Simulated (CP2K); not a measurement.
**CH5BOSi (SMILES B[SiH2]C=O): PM6**

Aim: the vertical ionisation energy of CH5BOSi at PM6, from 2 runs. 

The calculation is run with CP2K 2026.2.

2 further runs of the same task are left out: 1 that didn't finish, 1 set aside as unsound or not needed.

## (1) Starting point

CH5BOSi: 9 atoms, total charge 0, spin state singlet. As SMILES, `B[SiH2]C=O`. The shape is that of a PBE0-D4/def2-TZVP optimisation. This is one conformer, not always the lowest.

Bond lengths: B1–Si2 2.006 Å, Si2–C3 1.933 Å, C3–O4 1.202 Å, B1–H5 1.196 Å, B1–H6 1.194 Å, Si2–H7 1.484 Å, Si2–H8 1.495 Å, C3–H9 1.118 Å. Some angles: B1–Si2–C3 108.4°, Si2–C3–O4 123.6°, B1–Si2–H7 117.0°, B1–Si2–H8 106.3°, C3–Si2–H7 108.9°, C3–Si2–H8 105.6°, Si2–B1–H5 119.1°, Si2–B1–H6 123.0°, Si2–C3–H9 116.8°, O4–C3–H9 119.6°.

## (2) A single-point energy at PM6

The input, molecule.xyz:

```xyz
9

B     -0.950100     0.850000    -1.073100
Si     0.610800    -0.206000    -0.386500
C      0.330600    -0.553700     1.494500
O      1.022800    -0.098400     2.365800
H     -2.057600     0.518200    -0.767000
H     -0.828800     1.799400    -1.786900
H      1.958100     0.387600    -0.570700
H      0.542000    -1.540900    -1.055900
H     -0.539200    -1.202400     1.762900
```

The input, molecule.inp:

```
&GLOBAL
    PROJECT_NAME molecule
    RUN_TYPE ENERGY
    PRINT_LEVEL MEDIUM
&END
&FORCE_EVAL
    METHOD QS
    &DFT
        &QS
            METHOD PM6
            EPS_DEFAULT 1.0E-10
            &SE
                &COULOMB
                    CUTOFF [angstrom] 50
                    RC_RANGE [angstrom] 0
                &END
                &EXCHANGE
                    CUTOFF [angstrom] 50
                    RC_RANGE [angstrom] 0
                &END
            &END
        &END
        &POISSON
            PERIODIC NONE
            POISSON_SOLVER ANALYTIC
        &END
        &SCF
            SCF_GUESS ATOMIC
            EPS_SCF 1.0E-06
            MAX_SCF 80
            &DIAGONALIZATION
                ALGORITHM STANDARD
            &END
            &MIXING
                METHOD DIRECT_P_MIXING
                ALPHA 0.4
            &END
        &END
        # extra output
        &PRINT
            &MOMENTS
                PERIODIC F
                REFERENCE COM
                MAX_MOMENT 1
            &END
            &MO ON
                ENERGIES T
                OCCUPATION_NUMBERS T
                NDIGITS 6
                &EACH
                    QS_SCF 0
                &END
                ADD_LAST NUMERIC
            &END
            &HIRSHFELD OFF
            &END
        &END
    &END
    # atoms, cell and kinds
    &SUBSYS
        &CELL
            ABC 20 19.3 20.2
            PERIODIC NONE
        &END
        &TOPOLOGY
            COORD_FILE_NAME molecule.xyz
            COORD_FILE_FORMAT XYZ
            &CENTER_COORDINATES
            &END
        &END
    &END
&END
```

Started as:

```bash
$ OMP_NUM_THREADS=1 cp2k.psmp -i molecule.inp > molecule.out 2>&1
```

Output:

```text
CP2K| version string:                                       CP2K version 2026.2
[...]
 GLOBAL| Method name                                                        CP2K
[...]
 GLOBAL| Run type                                                         ENERGY
[...]
                             - Atoms:                                          9
[...]
                             - Spherical basis functions:                     26
[...]
 Number of electrons:                                                         22
[...]
     1 P_Mix/Diag. 0.40E+00    0.0     0.75503704       -17.1733097125 -1.72E+01
[...]
    19 DIIS/Diag.  0.24E-06    0.0     0.00000092       -22.2862766138 -1.83E-11
  *** SCF run converged in    19 steps ***
  Core-core repulsion energy [eV]:                           1047.70047801870464
  Core Hamiltonian energy [eV]:                              -955.15577068315667
  Two-electron integral energy [eV]:                        -1397.97027001398214
  Electronic energy [eV]:                                   -1654.14090569014775
  Total energy [eV]:                                         -606.44042767144310
  Atomic reference energy [eV]:                               608.40327843163254
  Heat of formation [kcal/mol]:                                45.26441742851826
[...]
 SE_DIPOLE| Moment [Debye]          1.53216841       0.56051008       2.66703147
 SE_DIPOLE| Derivative [a.u.]       0.00000000       0.00000000       0.00000000
 ENERGY| Total FORCE_EVAL ( QS ) energy [hartree]            -22.286276613797710
[...]
```

Wall time 1.2 s (1 thread of Intel Xeon at 2.70GHz, shared host); peak memory 0.19 GiB.

## (3) The doublet cation

molecule.xyz is that of step 2.

The input, mol.inp:

```
&GLOBAL
  PROJECT_NAME mol
  RUN_TYPE ENERGY
  PRINT_LEVEL MEDIUM
&END GLOBAL

&FORCE_EVAL
  METHOD QUICKSTEP
  &DFT
    CHARGE 1
    MULTIPLICITY 2
    UKS T
    &QS
      METHOD PM6
      EPS_DEFAULT 1.0E-10
      &SE
        &COULOMB
          CUTOFF [angstrom] 50
          RC_RANGE [angstrom] 0
        &END COULOMB
        &EXCHANGE
          CUTOFF [angstrom] 50
          RC_RANGE [angstrom] 0
        &END EXCHANGE
      &END SE
    &END QS
    &POISSON
      PERIODIC NONE
      POISSON_SOLVER ANALYTIC
    &END POISSON
    &SCF
      SCF_GUESS ATOMIC
      EPS_SCF 1.0E-06
      MAX_SCF 80
      &DIAGONALIZATION
        ALGORITHM STANDARD
      &END DIAGONALIZATION
      &MIXING
        METHOD DIRECT_P_MIXING
        ALPHA 0.4
      &END MIXING
    &END SCF
    &PRINT
      &MOMENTS
        PERIODIC F
        REFERENCE COM
        MAX_MOMENT 1
      &END MOMENTS
      &MO ON
        ENERGIES T
        OCCUPATION_NUMBERS T
        NDIGITS 6
        &EACH
          QS_SCF 0
        &END EACH
        ADD_LAST NUMERIC
      &END MO
      &HIRSHFELD OFF
      &END HIRSHFELD
    &END PRINT
  &END DFT
  ! structure
  &SUBSYS
    ! box in angstrom
    &CELL
      ABC [angstrom] 20 19.3 20.2
      PERIODIC NONE
    &END CELL
    &TOPOLOGY
      COORD_FILE_NAME molecule.xyz
      COORD_FILE_FORMAT XYZ
      &CENTER_COORDINATES
      &END CENTER_COORDINATES
    &END TOPOLOGY
  &END SUBSYS
&END FORCE_EVAL
```

Started as:

```bash
$ OMP_NUM_THREADS=1 cp2k.psmp mol.inp > mol.out
```

Output:

```text
CP2K| version string:                                       CP2K version 2026.2
[...]
 GLOBAL| Method name                                                        CP2K
[...]
 GLOBAL| Run type                                                         ENERGY
[...]
                             - Atoms:                                          9
[...]
                             - Spherical basis functions:                     26
[...]
 Number of electrons:                                                         11
[...]
     1 P_Mix/Diag. 0.40E+00    0.0     0.35544779       -16.8656097246 -1.69E+01
[...]
    30 DIIS/Diag.  0.19E-06    0.0     0.00000038       -21.9798039195 -3.78E-12
  *** SCF run converged in    30 steps ***
  Core-core repulsion energy [eV]:                           1047.70047801870464
  Core Hamiltonian energy [eV]:                              -912.88073518416502
  Two-electron integral energy [eV]:                        -1465.84124875793941
  Electronic energy [eV]:                                   -1645.80135956313484
  Total energy [eV]:                                         -598.10088154443008
  Atomic reference energy [eV]:                               608.40327843163254
  Heat of formation [kcal/mol]:                               237.57893502387313
[...]
 SE_DIPOLE| Moment [Debye]          0.90521022       1.24964620      -1.50812616
 SE_DIPOLE| Derivative [a.u.]       0.00000000       0.00000000       0.00000000
 ENERGY| Total FORCE_EVAL ( QS ) energy [hartree]            -21.979803919466008
[...]
```

Run time: 1.3 s. Hardware: 1 thread of Intel Xeon at 2.70GHz, shared host; peak memory 0.19 GiB.

## (4) Results

At PM6:

| quantity | value |
| --- | --- |
| singlet CH5BOSi: total energy | -22.28628 Eh |
| singlet CH5BOSi: dipole moment | 3.13 D |
| singlet CH5BOSi: HOMO energy | -8.90 eV |
| singlet CH5BOSi: heat of formation | 45.3 kcal/mol |
| doublet cation: total energy | -21.97980 Eh |
| doublet cation: HOMO energy (highest over α and β) | -13.95 eV |
| doublet cation: heat of formation | 237.6 kcal/mol |
| vertical ionisation energy (to the doublet cation) | 8.340 eV |

**Reading.** The vertical ionisation energy comes to 8.34 eV (192 kcal/mol).
